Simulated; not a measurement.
**HfNbTe4: what a guessed cell relaxes into**

Where does this trial cell of HfNbTe4 go when cell and atoms are let free?

Computed with an electronic-structure code (DFT PBE, scalar-relativistic, plane waves, PAW, unless a step's input says otherwise).

## Step 1: The starting structure

Symmetry: P-3m1, No. 164, trigonal system. Conventional cell: a = 4.830 Å, b = 4.830 Å, c = 9.023 Å, α = 90.00°, β = 90.00°, γ = 120.00°. Hf (site symmetry -3m) is surrounded by 2 Te at 2.47 Å. Nb (site symmetry -3m) is surrounded by 8 Te at 2.04 to 2.80 Å. Around Te (site symmetry 3m) lie 3 Nb at 2.80 Å and 3 Te at 2.82 Å. Around Te (site symmetry 3m) lie 1 Nb at 2.04 Å and 1 Hf at 2.47 Å.

As a file:

```
Hf Nb Te
1.0
     4.83006    0.00000    0.00000
    -2.41503    4.18296    0.00000
     0.00000    0.00000    9.02324
Hf Nb Te
1 1 4
Direct
  0.00000 0.00000 0.00000
  0.00000 0.00000 0.50000
  0.33333 0.66667 0.47529
  0.66667 0.33333 0.52471
  0.00000 0.00000 0.27381
  0.00000 0.00000 0.72619
```

Recipe of the guess: random cell by space group and Wyckoff sites (P-3m1, No. 164). The dimensions are guesses.

## Step 2: Probe: one point on a coarse mesh

input.yaml reads:

```yaml
crystal:
  lattice:
    - [4.83006217, 0.0, 0.0]
    - [-2.41503108, 4.18295654, 0.0]
    - [0.0, 0.0, 9.02323587]
  atoms:
    - { symbol: Hf, position: [0.0, 0.0, 0.0] }
    - { symbol: Nb, position: [0.0, 0.0, 0.5] }
    - { symbol: Te, position: [0.33333333, 0.66666667, 0.47528972] }
    - { symbol: Te, position: [0.66666667, 0.33333333, 0.52471028] }
    - { symbol: Te, position: [0.0, 0.0, 0.27381446] }
    - { symbol: Te, position: [0.0, 0.0, 0.72618554] }
basis:
  ecutwfc: 420
kpoints:
  mp_grid: { grid: [6, 6, 2] }
hamiltonian:
  xc: pbe
scf:
  occupations: { method: gaussian, width: 0.1 }
  lower_state_search: "off"
output:
  forces: true
  stress: true
  eigenvalues: true
```

The run is started by

```sh
dft run input.yaml --threads 1 --pin off --max-ram 2560MiB --backend cpu --events-out ev --progress --plain --runs-dir out
```

Log (excerpt; [...] marks lines left out):

```text
Warning: RAYON_NUM_THREADS=1 ignored (pool sized by the plan → 1); use --threads N
[...]
Pseudopotentials: kind: paw
Pseudopotential: Hf, paw, valence charge 26, recommended cutoff 420 eV (normal), Hf.paw
Pseudopotential: Nb, paw, valence charge 13, recommended cutoff 420 eV (normal), Nb.paw
Pseudopotential: Te, paw, valence charge 16, recommended cutoff 420 eV (normal), Te.paw
Functional definition: PBE
[...]
Crystal: 6 atoms, lattice volume = 182.305 Å³
Basis set: ecut = 420 eV, 3487 PW (Γ), exchange–correlation on 72×72×128 points (8 copies of the dense FFT grid, shifted against one another)
Bands: 62, of which v1, the nominal top of the filled ones, is band 52 counted from 1 (51 counted from 0)
[...]
SCF converged after 9 iterations
Free energy (F): -48178.441889 eV
[...]
E sigma→0 (E₀):  -48178.423218 eV
Entropy (-TS):   -0.037342 eV (-6.224 meV/atom)
Fermi energy:    10.595691 eV
[...]
--- Forces (eV/Å), atoms counted from 1 ---
  atom   1  Hf    -0.00000000     0.00000000     0.00000000
  atom   2  Nb    -0.00000000    -0.00000000     0.00000000
  atom   3  Te    -0.00000000     0.00000000    -0.99452256
  atom   4  Te     0.00000000    -0.00000000     0.99452256
  atom   5  Te    -0.00000000     0.00000000   -18.72888552
  atom   6  Te     0.00000000    -0.00000000    18.72888552
[...]
--- Stress (GPa, compression-positive) ---
       13.071929      -0.000000       0.000000
       -0.000000      13.071929      -0.000000
        0.000000      -0.000000      94.203284
  P = ⅓ Tr σ = 40.1157 GPa (401.157 kbar)
--- Band table (eV; the first three rows and the last of 14) ---
[...]
```

Wall time 11 s (1 thread of Arm Neoverse V1, shared host); peak memory 0.51 GiB.

From the probe: pressure 40.1 GPa, largest force 18.73 eV/Å, gap on this mesh none (metal). A guess like this is first relaxed loosely on the coarse mesh.

[end of part 1 of 3]
